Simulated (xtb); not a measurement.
# C7H18Sn (SnMe3(nBu)): GFN1-xTB

We compute a structure relaxation of C7H18Sn (SnMe3(nBu)). 

The results are computed with xtb 6.7.1.

5 further runs of the same task are left out: 5 set aside as unsound or not needed.

### 1 The system as given

C7H18Sn: 26 atoms, total charge 0, spin state singlet. SMILES: `CCC[CH2][Sn]([CH3])([CH3])[CH3]`. The shape comes from GFN2-xTB, which is rough for such elements, and wasn't checked as a minimum. This is one conformer, not always the lowest. The run starts from this shape.

Some bond lengths: Sn1–C2 2.200 Å, Sn1–C6 2.199 Å, Sn1–C10 2.199 Å, Sn1–C14 2.212 Å, C14–C15 1.517 Å, C15–C16 1.530 Å, C16–C17 1.524 Å, C2–H3 1.084 Å, C2–H4 1.083 Å, C2–H5 1.084 Å, C6–H7 1.084 Å, C6–H8 1.085 Å, C6–H9 1.085 Å, C10–H11 1.084 Å, C10–H12 1.084 Å, C10–H13 1.084 Å. Some angles: C2–Sn1–C6 109.3°, C2–Sn1–C10 109.2°, C2–Sn1–C14 109.4°, C6–Sn1–C10 108.6°, C6–Sn1–C14 110.0°, C10–Sn1–C14 110.3°, Sn1–C14–C15 113.7°, C14–C15–C16 112.5°, C15–C16–C17 113.2°, Sn1–C2–H3 110.6°.

### 2 A geometry optimisation at GFN1-xTB

Input file detailed.inp:

```
$chrg 0
$spin 0
$end
```

Input file mol.xyz:

```xyz
26

Sn     0.75180     1.01268     0.95002
C      0.72300     0.96619     3.14940
H     -0.29635     0.97348     3.51748
H      1.23762     1.83176     3.54886
H      1.21519     0.07399     3.51794
C      2.83670     1.05872     0.25175
H      3.40056     1.79811     0.80881
H      2.88159     1.31480    -0.80116
H      3.30601     0.09083     0.39117
C     -0.26287     2.83497     0.25296
H     -0.21780     2.90485    -0.82804
H      0.21229     3.71359     0.67371
H     -1.30401     2.82907     0.55524
C     -0.27197    -0.78375     0.16282
C     -0.27930    -0.86587    -1.35193
C     -0.90499    -2.16480    -1.86415
C     -2.40427    -2.25081    -1.60492
H      0.22529    -1.66104     0.57508
H     -1.29026    -0.77946     0.54543
H     -0.82739    -0.01767    -1.76656
H      0.74588    -0.80883    -1.72355
H     -0.72821    -2.23388    -2.94038
H     -0.40482    -3.01327    -1.39118
H     -2.81219    -3.15638    -2.04875
H     -2.61662    -2.27239    -0.53905
H     -2.91487    -1.39487    -2.04098
```

Launch:

```console
xtb mol.xyz --opt vtight --gfn1 --input detailed.inp | tee xtb.out
```

Log:

```text
* xtb version 6.7.1
   ID    Z sym.   atoms
    1   50 Sn     1
    2    6 C      2, 6, 10, 14-17
    3    1 H      3-5, 7-9, 11-13, 18-26

           -------------------------------------------------
          |                Calculation Setup                |
           -------------------------------------------------

          program call               : xtb mol.xyz --opt vtight --gfn1 --input detailed.inp
          coordinate file            : mol.xyz
          omp threads                :                     1

########################################################################
[WARNING] Please study the warnings concerning your input carefully
-1- prog_main_parseArguments: The use of '--gfn1' is discouraged, please use '--gfn 1' next time
########################################################################

           -------------------------------------------------
          |                 G F N 1 - x T B                 |
           -------------------------------------------------

      * Hamiltonian:
        H0-scaling (s, p, d)           1.850000    2.250000    2.000000
        zeta-weighting                 0.000000
      * Dispersion:
        s8                             2.400000
        a1                             0.630000
        a2                             5.000000
        s9                             0.000000
      * Repulsion:
        kExp                           1.500000
        rExp                           1.000000
      * Coulomb:
        alpha                          2.000000
        third order                    atomic
        anisotropic                    false
      * Halogen bond correction:
        rad-scale                      1.300000
        damping                        0.440000

          ...................................................
          :                      SETUP                      :
          :.................................................:
          :  # basis functions                  74          :
          :  # atomic orbitals                  73          :
          :  # shells                           53          :
          :  # electrons                        50          :
          :  # halogen bonds                     0          :
          :  max. iterations                   250          :
          :  Hamiltonian                  GFN1-xTB          :
          :  restarted?                      false          :
          :  GBSA solvation                  false          :
          :  PC potential                    false          :
          :  electronic temp.          300.0000000     K    :
          :  accuracy                    1.0000000          :
          :  -> integral cutoff          0.2500000E+02      :
          :  -> integral neglect         0.1000000E-07      :
          :  -> SCF convergence          0.1000000E-05 Eh   :
          :  -> wf. convergence          0.2000000E-04 e    :
          :  Broyden damping             0.4000000          :
          :  net charge                          0          :
          :  unpaired electrons                  0          :
          ...................................................

 iter      E             dE          RMSdq      gap      omega  full diag
   1    -27.2930537 -0.272931E+02  0.747E+00    4.86       0.0  T
   2    -27.3212252 -0.281715E-01  0.456E+00    5.03       1.0  T
   3    -27.3222074 -0.982131E-03  0.484E-01    4.89       1.0  T
[... 5 lines of this table left out ...]
   9    -27.3238318 -0.227303E-10  0.423E-05    4.96     464.0  T

   *** convergence criteria satisfied after 9 iterations ***

         #    Occupation            Energy/Eh            Energy/eV
      -------------------------------------------------------------
         1        2.0000           -0.9493533             -25.8332
       ...           ...                  ...                  ...
        19        2.0000           -0.4916729             -13.3791
        20        2.0000           -0.4835322             -13.1576
        21        2.0000           -0.4676731             -12.7260
[... 8 lines of this table left out ...]
        30                         -0.1254193              -3.4128
       ...                                ...                  ...
        73                          0.6405333              17.4298
      -------------------------------------------------------------
                  HL-Gap            0.1824202 Eh            4.9639 eV
             Fermi-level           -0.3300352 Eh           -8.9807 eV

 SCC (total)                   0 d,  0 h,  0 min,  0.083 sec
 SCC setup                      ...        0 min,  0.000 sec (  0.430%)
 Dispersion                     ...        0 min,  0.000 sec (  0.559%)
 classical contributions        ...        0 min,  0.000 sec (  0.121%)
 integral evaluation            ...        0 min,  0.020 sec ( 23.976%)
 iterations                     ...        0 min,  0.019 sec ( 22.455%)
 molecular gradient             ...        0 min,  0.043 sec ( 51.687%)
 printout                       ...        0 min,  0.001 sec (  0.738%)

[... 3 lines left out ...]
         :: total energy             -26.975216844098 Eh    ::
[... 38 lines left out ...]
          :   energy convergence         0.1000000E-06 Eh   :
          :   grad. convergence          0.2000000E-03 Eh/α :
[... 26 lines left out ...]
 * total energy  :   -26.9752168 Eh     change       -0.2458478E-11 Eh
[... 18 lines left out ...]
 * total energy  :   -26.9754163 Eh     change       -0.1994908E-03 Eh
[... 18 lines left out ...]
 * total energy  :   -26.9754373 Eh     change       -0.2097794E-04 Eh
[... 16 lines left out ...]
 * total energy  :   -26.9754675 Eh     change       -0.3020391E-04 Eh
[... 16 lines left out ...]
 * total energy  :   -26.9754844 Eh     change       -0.1692905E-04 Eh
[... 16 lines left out ...]
 * total energy  :   -26.9755141 Eh     change       -0.2961550E-04 Eh
[... 16 lines left out ...]
 * total energy  :   -26.9755419 Eh     change       -0.2780488E-04 Eh
[... 16 lines left out ...]
 * total energy  :   -26.9755524 Eh     change       -0.1055945E-04 Eh
[... 16 lines left out ...]
 * total energy  :   -26.9755609 Eh     change       -0.8431818E-05 Eh
[... 16 lines left out ...]
 * total energy  :   -26.9755692 Eh     change       -0.8386456E-05 Eh
[... 16 lines left out ...]
 * total energy  :   -26.9755779 Eh     change       -0.8687316E-05 Eh
[... 16 lines left out ...]
 * total energy  :   -26.9755852 Eh     change       -0.7242227E-05 Eh
[... 16 lines left out ...]
 * total energy  :   -26.9755830 Eh     change        0.2143187E-05 Eh
[... 16 lines left out ...]
 * total energy  :   -26.9755874 Eh     change       -0.4355399E-05 Eh
[... 15 lines left out ...]
 * total energy  :   -26.9755884 Eh     change       -0.1010073E-05 Eh
[... 16 lines left out ...]
 * total energy  :   -26.9755893 Eh     change       -0.9253303E-06 Eh
[... 16 lines left out ...]
 * total energy  :   -26.9755914 Eh     change       -0.2030382E-05 Eh
[... 15 lines left out ...]
 * total energy  :   -26.9755947 Eh     change       -0.3372124E-05 Eh
[... 16 lines left out ...]
 * total energy  :   -26.9755973 Eh     change       -0.2553017E-05 Eh
[... 16 lines left out ...]
 * total energy  :   -26.9755993 Eh     change       -0.2041010E-05 Eh
[... 25 lines left out ...]
 * total energy  :   -26.9756004 Eh     change       -0.1046721E-05 Eh
[... 16 lines left out ...]
 * total energy  :   -26.9756006 Eh     change       -0.2292022E-06 Eh
[... 15 lines left out ...]
 * total energy  :   -26.9756009 Eh     change       -0.2935719E-06 Eh
[... 14 lines left out ...]
 * total energy  :   -26.9756012 Eh     change       -0.2682488E-06 Eh
[... 14 lines left out ...]
 * total energy  :   -26.9756014 Eh     change       -0.2385606E-06 Eh
[... 14 lines left out ...]
 * total energy  :   -26.9756014 Eh     change       -0.3760160E-08 Eh
[... 4 lines left out ...]
   *** GEOMETRY OPTIMIZATION CONVERGED AFTER 26 ITERATIONS ***
[... 2 lines left out ...]
 total energy gain   :        -0.0003846 Eh       -0.2413 kcal/mol
[... 15 lines left out ...]
 final structure:
[... 39 lines left out ...]
          |                Final Singlepoint                |
[... 19 lines left out ...]
          :  -> SCF convergence          0.1000000E-05 Eh   :
          :  -> wf. convergence          0.2000000E-04 e    :
[... 10 lines left out ...]
   *** convergence criteria satisfied after 3 iterations ***
[... 28 lines left out ...]
         :: total energy             -26.975601397701 Eh    ::
[... 12 lines left out ...]
           -------------------------------------------------
          |                Property Printout                |
           -------------------------------------------------

    * Orbital Energies and Occupations

         #    Occupation            Energy/Eh            Energy/eV
      -------------------------------------------------------------
         1        2.0000           -0.9501248             -25.8542
       ...           ...                  ...                  ...
        13        2.0000           -0.5147231             -14.0063
        14        2.0000           -0.5138226             -13.9818
        15        2.0000           -0.5101751             -13.8826
[... 20 lines of this table left out ...]
        36                         -0.0827251              -2.2511
       ...                                ...                  ...
        73                          0.6598222              17.9547
      -------------------------------------------------------------
                  HL-Gap            0.1861292 Eh            5.0648 eV
             Fermi-level           -0.3287084 Eh           -8.9446 eV

  Mulliken/CM5 charges         n(s)   n(p)   n(d)
     1Sn    0.24460  0.22436   1.926  1.797  0.033
     2C    -0.16670 -0.31707   1.028  3.138  0.000
     3H     0.03555  0.08746   0.964  0.000  0.000
[... 22 lines of this table left out ...]
    26H     0.02656  0.07838   0.973  0.000  0.000

Wiberg/Mayer (AO) data.
largest (>0.10) Wiberg bond orders for each atom

 ---------------------------------------------------------------------------
     #   Z sym  total        # sym  WBO       # sym  WBO       # sym  WBO
 ---------------------------------------------------------------------------
     1  50 Sn   2.682 --    10 C    0.679     6 C    0.678     2 C    0.675
                            14 C    0.640
     2   6 C    3.984 --     5 H    0.990     3 H    0.990     4 H    0.990
                             1 Sn   0.675    14 C    0.110     6 C    0.107
                            10 C    0.107
     3   1 H    0.999 --     2 C    0.990
     4   1 H    0.999 --     2 C    0.990
     5   1 H    0.999 --     2 C    0.990
     6   6 C    3.987 --     9 H    0.990     8 H    0.990     7 H    0.989
                             1 Sn   0.678    14 C    0.112     2 C    0.107
                            10 C    0.107
     7   1 H    0.999 --     6 C    0.989
     8   1 H    1.000 --     6 C    0.990
     9   1 H    0.999 --     6 C    0.990
    10   6 C    3.987 --    13 H    0.990    11 H    0.990    12 H    0.989
                             1 Sn   0.679    14 C    0.111     2 C    0.107
                             6 C    0.107
    11   1 H    1.000 --    10 C    0.990
    12   1 H    0.999 --    10 C    0.989
    13   1 H    0.999 --    10 C    0.990
    14   6 C    3.992 --    15 C    1.020    18 H    0.984    19 H    0.983
                             1 Sn   0.640     6 C    0.112    10 C    0.111
                             2 C    0.110
    15   6 C    3.997 --    14 C    1.020    16 C    0.995    20 H    0.985
                            21 H    0.984
    16   6 C    3.987 --    17 C    1.018    15 C    0.995    23 H    0.980
                            22 H    0.979
    17   6 C    3.997 --    16 C    1.018    26 H    0.988    24 H    0.987
                            25 H    0.985
    18   1 H    1.002 --    14 C    0.984
    19   1 H    1.004 --    14 C    0.983
    20   1 H    1.006 --    15 C    0.985
[... 5 lines of this table left out ...]
    26   1 H    1.004 --    17 C    0.988
 ---------------------------------------------------------------------------

Topologies differ in total number of bonds
Writing topology from bond orders to xtbtopo.mol

 dipole moment from electron density (au)
     X       Y       Z
  -0.0136  -0.0478  -0.0270  total (Debye):    0.144

           -------------------------------------------------
          |                Geometry Summary                 |
           -------------------------------------------------

      molecular mass/u    :      220.9281974
   center of mass at/Å    :        0.3710809       0.4565538       0.4740050
  moments of inertia/u·Å² :        0.2462869E+03   0.8814903E+03   0.9013134E+03
rotational constants/cm⁻¹ :        0.6844712E-01   0.1912401E-01   0.1870341E-01

 * 21 selected distances

     #   Z          #   Z                                           value/Å
     2   6 C        3   1 H                                       1.0847357
     2   6 C        4   1 H                                       1.0847482
     2   6 C        5   1 H                                       1.0847203 (min)
     6   6 C        7   1 H                                       1.0847920
     6   6 C        8   1 H                                       1.0847587
     6   6 C        9   1 H                                       1.0848415
    10   6 C       11   1 H                                       1.0847840
    10   6 C       12   1 H                                       1.0847769
    10   6 C       13   1 H                                       1.0848171
    14   6 C       15   6 C                                       1.5261163
    15   6 C       16   6 C                                       1.5362052 (max)
    16   6 C       17   6 C                                       1.5282817
    14   6 C       18   1 H                                       1.0893196
    14   6 C       19   1 H                                       1.0885637
    15   6 C       20   1 H                                       1.0942868
    15   6 C       21   1 H                                       1.0941094
    16   6 C       22   1 H                                       1.0951873
    16   6 C       23   1 H                                       1.0950991
    17   6 C       24   1 H                                       1.0905485
    17   6 C       25   1 H                                       1.0905107
    17   6 C       26   1 H                                       1.0911350

 * 2 distinct bonds (by element types)

   Z      Z             #   av. dist./Å        max./Å        min./Å
   1 H    6 C          18     1.0884297     1.0951873     1.0847203
   6 C    6 C           3     1.5302011     1.5362052     1.5261163

optimized geometry written to: xtbopt.xyz

           -------------------------------------------------
          | TOTAL ENERGY              -26.975601397701 Eh   |
          | GRADIENT NORM               0.000149704306 Eh/α |
          | HOMO-LUMO GAP               5.064832521724 eV   |
           -------------------------------------------------

------------------------------------------------------------------------
------------------------------------------------------------------------
 total:
 * wall-time:     0 d,  0 h,  0 min,  2.117 sec
 *  cpu-time:     0 d,  0 h,  0 min,  2.111 sec
 * ratio c/w:     0.997 speedup
 SCF:
 * wall-time:     0 d,  0 h,  0 min,  0.083 sec
 *  cpu-time:     0 d,  0 h,  0 min,  0.081 sec
 * ratio c/w:     0.976 speedup
 ANC optimizer:
 * wall-time:     0 d,  0 h,  0 min,  2.007 sec
 *  cpu-time:     0 d,  0 h,  0 min,  2.004 sec
 * ratio c/w:     0.998 speedup
```

Standard error:

```text
normal termination of xtb
```

It also wrote xtbopt.xyz:

```text
26
 energy: -26.975601397701 gnorm: 0.000149704306 xtb: 6.7.1
Sn           0.74837720306469        0.96837835818043        0.98116149890073
C            0.74463910341584        0.98822691183961        3.17577934182427
H           -0.27221169193516        0.97416929017753        3.55322891881995
H            1.23716126916261        1.88159245538733        3.54455892438156
H            1.26834279349346        0.12080323832821        3.56298537937643
C            2.81938162043399        1.01355326449845        0.26152482720349
H            3.33030569653617        1.89359632712414        0.63736285281978
H            2.84366731497676        1.03878934186140       -0.82266825396040
H            3.35724860988166        0.13326578677541        0.59719418914428
C           -0.29517218830782        2.74957109660091        0.24218896629031
H           -0.30195693591854        2.76161989660196       -0.84250677019874
H            0.19800642999562        3.64986516053873        0.59288271842159
H           -1.32185133471288        2.76059670257580        0.59238355851337
C           -0.25215406853501       -0.82780350248456        0.20921637285975
C           -0.26094285187916       -0.83588744350347       -1.31685301785128
C           -0.90106988181050       -2.10758802920612       -1.89386337890621
C           -2.40939500872759       -2.17201089541447       -1.65627209173652
H            0.26068617065700       -1.71328731102306        0.58275399520176
H           -1.26943181657741       -0.85579744706514        0.59565274120952
H           -0.79844775937537        0.04140738253637       -1.68955342558066
H            0.76707083720414       -0.76995863618974       -1.68552139759654
H           -0.70899722329817       -2.13340389898300       -2.97176717465794
H           -0.42304671922627       -2.98734648402676       -1.45028623117887
H           -2.82395302853352       -3.06137458539105       -2.13216035761245
H           -2.63536175136457       -2.21758268141532       -0.59040357550229
H           -2.90088478862015       -1.29337429832380       -2.07699861018510
```

Wall time 2.2 s (1 thread of Intel Xeon at 2.50GHz (Skylake/Cascade Lake), shared host).

Step by step:

| step | energy from the first frame kept (eV) |
| --- | --- |
| 0 | 0.0000 |
| 2 | -0.0060 |
| 4 | -0.0073 |
| 6 | -0.0088 |
| 8 | -0.0094 |
| 10 | -0.0098 |
| 12 | -0.0100 |
| 14 | -0.0101 |
| 16 | -0.0102 |
| 18 | -0.0104 |
| 20 | -0.0104 |
| 22 | -0.0104 |
| 24 | -0.0105 |
| 25 | -0.0105 |

After the run. Some bond lengths: Sn1–C2 2.195 Å, Sn1–C6 2.193 Å, Sn1–C10 2.193 Å, Sn1–C14 2.196 Å, C14–C15 1.526 Å, C15–C16 1.536 Å, C16–C17 1.528 Å, C2–H3 1.085 Å, C2–H4 1.085 Å, C2–H5 1.085 Å, C6–H7 1.085 Å, C6–H8 1.085 Å, C6–H9 1.085 Å, C10–H11 1.085 Å, C10–H12 1.085 Å, C10–H13 1.085 Å. Some angles: C2–Sn1–C6 109.2°, C2–Sn1–C10 109.2°, C2–Sn1–C14 111.0°, C6–Sn1–C10 108.8°, C6–Sn1–C14 109.4°, C10–Sn1–C14 109.2°, Sn1–C14–C15 111.0°, C14–C15–C16 112.5°, C15–C16–C17 112.8°, Sn1–C2–H3 110.5°.

### 3 Results

At GFN1-xTB:

| quantity | value |
| --- | --- |
| total energy at the end | -26.97560 Eh |
| dipole moment | 0.14 D |
| HOMO energy | -11.48 eV |
| LUMO energy | -6.41 eV |
| HOMO–LUMO gap | 5.06 eV |
| dispersion energy | -28.56 kJ/mol |

At the final geometry: Some bond lengths: Sn1–C2 2.195 Å, Sn1–C6 2.193 Å, Sn1–C10 2.193 Å, Sn1–C14 2.196 Å, C14–C15 1.526 Å, C15–C16 1.536 Å, C16–C17 1.528 Å, C2–H3 1.085 Å, C2–H4 1.085 Å, C2–H5 1.085 Å, C6–H7 1.085 Å, C6–H8 1.085 Å, C6–H9 1.085 Å, C10–H11 1.085 Å, C10–H12 1.085 Å, C10–H13 1.085 Å. Some angles: C2–Sn1–C6 109.2°, C2–Sn1–C10 109.2°, C2–Sn1–C14 111.0°, C6–Sn1–C10 108.8°, C6–Sn1–C14 109.4°, C10–Sn1–C14 109.2°, Sn1–C14–C15 111.0°, C14–C15–C16 112.5°, C15–C16–C17 112.8°, Sn1–C2–H3 110.5°. The optimisation took 26 steps and changed the energy by -0.010 eV.
